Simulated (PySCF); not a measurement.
# CH₁₀Ge₂Si: runs on many settings, part 2 of 2

PySCF 2.14.0. Atoms count from 0. Earlier steps stand in the parts before.

### 6 Indirect couplings: PW91/def2-SVPD

What the job is given:

```
{"job": {"kind": "j", "xc": "PW91", "basis": "def2-SVPD", "scf": {"damp": 0.2, "conv": 1e-08}}, "charge": 0, "multiplicity": 1}
C      1.814739    -0.995075     0.983303
Si     1.445084     0.716424     0.250863
Ge    -0.453662     0.534723    -1.131625
Ge    -2.422461    -0.480473    -0.244529
H      2.644055    -0.962538     1.683128
H      0.949152    -1.388505     1.512045
H      2.071222    -1.704126     0.200018
H      2.602735     1.194646    -0.513398
H      1.179939     1.672646     1.333100
H     -0.165318    -0.203267    -2.424037
H     -0.887968     1.874619    -1.689816
H     -2.986731     0.219125     0.960650
H     -3.587459    -0.596854    -1.185291
H     -2.204006    -1.886795     0.243424
```

With the program's defaults for keys left out, this is: PW91/def2-SVPD indirect spin-spin coupling, non-relativistic, gas phase.

What it wrote:

```text
damping 0.20 in the first 6 cycles
final grid: 102936 points
cycle   1  E = -4487.1515812843  dE = -1.202e+00  |g| = 7.791e-01  |ddm| = 4.251e+00
cycle   2  E = -4487.1509430536  dE =  6.382e-04  |g| = 7.067e-01  |ddm| = 1.126e+00
cycle   3  E = -4487.1292373453  dE =  2.171e-02  |g| = 7.502e-01  |ddm| = 1.329e+00
cycle   4  E = -4487.0883544933  dE =  4.088e-02  |g| = 7.976e-01  |ddm| = 1.518e+00
cycle   5  E = -4487.0397766672  dE =  4.858e-02  |g| = 9.301e-01  |ddm| = 1.762e+00
cycle   6  E = -4486.5914048181  dE =  4.484e-01  |g| = 1.492e+00  |ddm| = 2.559e+00
cycle   7  E = -4485.3979538498  dE =  1.193e+00  |g| = 2.740e+00  |ddm| = 4.593e+00
cycle   8  E = -4487.2207073768  dE = -1.823e+00  |g| = 2.435e-01  |ddm| = 3.434e+00
cycle   9  E = -4487.2328508921  dE = -1.214e-02  |g| = 1.242e-01  |ddm| = 4.264e-01
cycle  10  E = -4487.2374061852  dE = -4.555e-03  |g| = 1.304e-02  |ddm| = 2.000e-01
cycle  11  E = -4487.2374526509  dE = -4.647e-05  |g| = 4.235e-03  |ddm| = 2.906e-02
cycle  12  E = -4487.2374591917  dE = -6.541e-06  |g| = 1.310e-03  |ddm| = 9.629e-03
cycle  13  E = -4487.2374598697  dE = -6.780e-07  |g| = 3.831e-04  |ddm| = 2.386e-03
cycle  14  E = -4487.2374598963  dE = -2.656e-08  |g| = 9.223e-05  |ddm| = 5.250e-04
cycle  15  E = -4487.2374598984  dE = -2.146e-09  |g| = 1.967e-05  |ddm| = 1.337e-04
converged SCF energy = -4487.2374598984

Indirect spin-spin couplings (Hz)
  i      j    bonds     total        FC       PSO       DSO        SD
  0 C    1 Si   1    -49.143   -49.139     1.312    -0.100    -1.217
  0 C    4 H    1    158.136   155.987     1.470     0.679         -
  0 C    5 H    1    155.270   153.071     1.451     0.748         -
  0 C    6 H    1    154.499   152.309     1.465     0.725         -
  0 C    7 H    2      3.273     3.405     0.039    -0.170         -
  0 C    8 H    2      2.679     2.798     0.037    -0.156         -
  0 C    9 H    3     -0.593    -0.508     0.029    -0.113         -
  0 C   10 H    3      8.194     8.698     0.090    -0.593         -
  0 C   12 H    4     -0.645    -0.305     0.079    -0.419         -
  1 Si   4 H    2      4.824     4.781     0.124     0.069    -0.150
  1 Si   5 H    2      5.198     5.215     0.108     0.017    -0.142
  1 Si   6 H    2      5.404     5.419     0.103     0.031    -0.148
  1 Si   7 H    1   -162.340  -162.484     0.627    -0.376    -0.106
  1 Si   8 H    1   -158.949  -159.073     0.612    -0.389    -0.099
  1 Si   9 H    2     -4.097    -4.375    -0.003     0.340    -0.059
  1 Si  10 H    2     -4.101    -4.400     0.023     0.334    -0.057
  1 Si  11 H    3      0.647     0.542    -0.018     0.100     0.023
  1 Si  12 H    3     -7.779    -8.156    -0.081     0.465    -0.008
  1 Si  13 H    3      0.657     0.565    -0.027     0.099     0.020
  4 H    5 H    2    -12.274   -12.450     2.453    -2.277         -
  4 H    6 H    2    -12.364   -12.495     2.471    -2.339         -
  4 H    7 H    3      0.812     0.881     0.320    -0.389         -
  4 H    8 H    3      1.639     1.606     0.258    -0.225         -
  4 H    9 H    4     -0.838    -0.269     0.594    -1.163         -
  4 H   10 H    4      1.743     2.997     0.601    -1.854         -
  4 H   11 H    5     -0.263     0.013     0.334    -0.609         -
  4 H   12 H    5     -1.066    -0.003     0.481    -1.544         -
  5 H    6 H    2    -12.157   -12.477     2.406    -2.085         -
  5 H    7 H    3      7.817     8.900     1.054    -2.137         -
  5 H    8 H    3      0.790     0.718     0.285    -0.214         -
  5 H    9 H    4     -0.416     0.155     0.241    -0.812         -
  5 H   10 H    4     -1.952    -0.137     0.448    -2.263         -
  5 H   12 H    5     -1.480     0.036     0.207    -1.723         -
  5 H   13 H    5      1.395     0.136    -0.739     1.998         -
  6 H    7 H    3      1.337     1.262     0.248    -0.174         -
  6 H    8 H    3      7.910     8.998     1.058    -2.147         -
  6 H    9 H    4      0.392    -0.060    -0.243     0.695         -
  6 H   10 H    4     -1.975    -0.217     0.471    -2.230         -
  6 H   11 H    5     -0.668    -0.006     0.323    -0.985         -
  6 H   12 H    5     -1.015     0.067     0.273    -1.355         -
  6 H   13 H    5      0.606    -0.009    -0.132     0.747         -
  7 H    8 H    2      1.488     2.481     0.541    -1.535         -
  7 H    9 H    3     -0.107     0.068     0.102    -0.277         -
  7 H   10 H    3     -0.912    -0.460     0.171    -0.623         -
  7 H   11 H    4     -1.170    -0.182     0.322    -1.311         -
  7 H   12 H    4      1.163     2.528     0.375    -1.740         -
  7 H   13 H    4     -0.979    -0.094     0.320    -1.205         -
  8 H    9 H    3      7.034     9.378     0.587    -2.932         -
  8 H   10 H    3     -0.508    -0.240     0.125    -0.393         -
  8 H   11 H    4      0.277    -0.090    -0.101     0.469         -
  8 H   12 H    4     -1.786    -0.313     0.356    -1.830         -
  8 H   13 H    4     -0.464     0.075     0.191    -0.730         -
  9 H   10 H    2     -7.633    -5.988     0.609    -2.254         -
  9 H   11 H    3      8.099    11.475     0.702    -4.077         -
  9 H   12 H    3     -0.534    -0.141     0.147    -0.540         -
  9 H   13 H    3     -1.227    -0.432     0.219    -1.014         -
 10 H   11 H    3     -1.171    -0.381     0.227    -1.017         -
 10 H   12 H    3     -0.647    -0.152     0.173    -0.668         -
 10 H   13 H    3      7.875    11.255     0.702    -4.082         -
 11 H   12 H    2     -2.915    -0.202     0.811    -3.524         -
 11 H   13 H    2     -5.219    -2.723     0.760    -3.255         -
 12 H   13 H    2     -3.343    -0.678     0.795    -3.460         -
```

Run time: 69 s. Hardware: 1 thread of Arm Neoverse N1, shared host; peak memory 0.9 GiB.

The basis is not made for couplings: without tight functions at the nuclei these values are rough.

In short: J(Si1,H7) -160.6 Hz, J(C0,H4) 156.0 Hz, J(C0,Si1) -49.1 Hz (means over like pairs).

### 7 Run by run: spin-spin couplings

Couplings (Hz), each a mean over the pairs like the one named, with basis size and wall time:

```tsv
run	Si1–H7	C0–H4	C0–Si1	H4–H5	H9–H10	Si1–H4	Si1–H9	functions	time
PW91/def2-TZVP	-157.7	113.8	-31.0	-11.8	-7.6	4.8	-5.4	224	99 s
PW91/def2-SVPD	-160.6	156.0	-49.1	-12.3	-7.6	5.1	-4.1	200	69 s
```

### 8 Results

What follows sums up all 2 parts.

| quantity | value |
| --- | --- |
| ¹³C shifts against TMS (BP86/pcSseg-1, dichloromethane) | -7.4 ppm |
| ¹H shifts against TMS (BP86/pcSseg-1, dichloromethane, means over atoms taken as alike) | 4.29, 3.37, 3.33, 0.41 ppm |
| ²⁹Si shifts against TMS (BP86/pcSseg-1, dichloromethane) | -67.6 ppm |
| shieldings of Ge (BP86/pcSseg-1, dichloromethane) | Ge3 1626.3, Ge2 1655.6 ppm |
| largest coupling of the table (PW91/def2-TZVP) | ¹J(Si,H) Si1–H7, -157.7 Hz (mean over like pairs) |
| range of J(Si1,H7), mean over like pairs | -160.6 to -157.7 Hz |
| property runs in this session | 5, of which 0 failed and 2 gave unsound results |

**Reading.** Single values in the summary come from the first sound run of each kind (BP86/pcSseg-1; PW91/def2-TZVP), which need not be the best level. At BP86/pcSseg-1: The widest tensor belongs to Ge3: span 107 ppm, with a paramagnetic part of -1129 ppm. Of the pairs tabulated at PW91/def2-TZVP, Si1–H7 (mean over like pairs) couples most strongly (-157.7 Hz; Fermi contact -157.6 Hz). Couplings across rotatable bonds belong to this one conformer; where others are populated, the observed values are averages, and the simulated multiplets take (2 J gauche + J anti)/3 across rotating chain bonds. The coupling Si1–H7, as a mean over pairs of its kind, runs from -160.6 Hz (PW91/def2-SVPD) to -157.7 Hz (PW91/def2-TZVP). Spin-orbit coupling is left out, which matters for shieldings and couplings at and beside the heavy atoms. Couplings from bases without tight functions are rough.
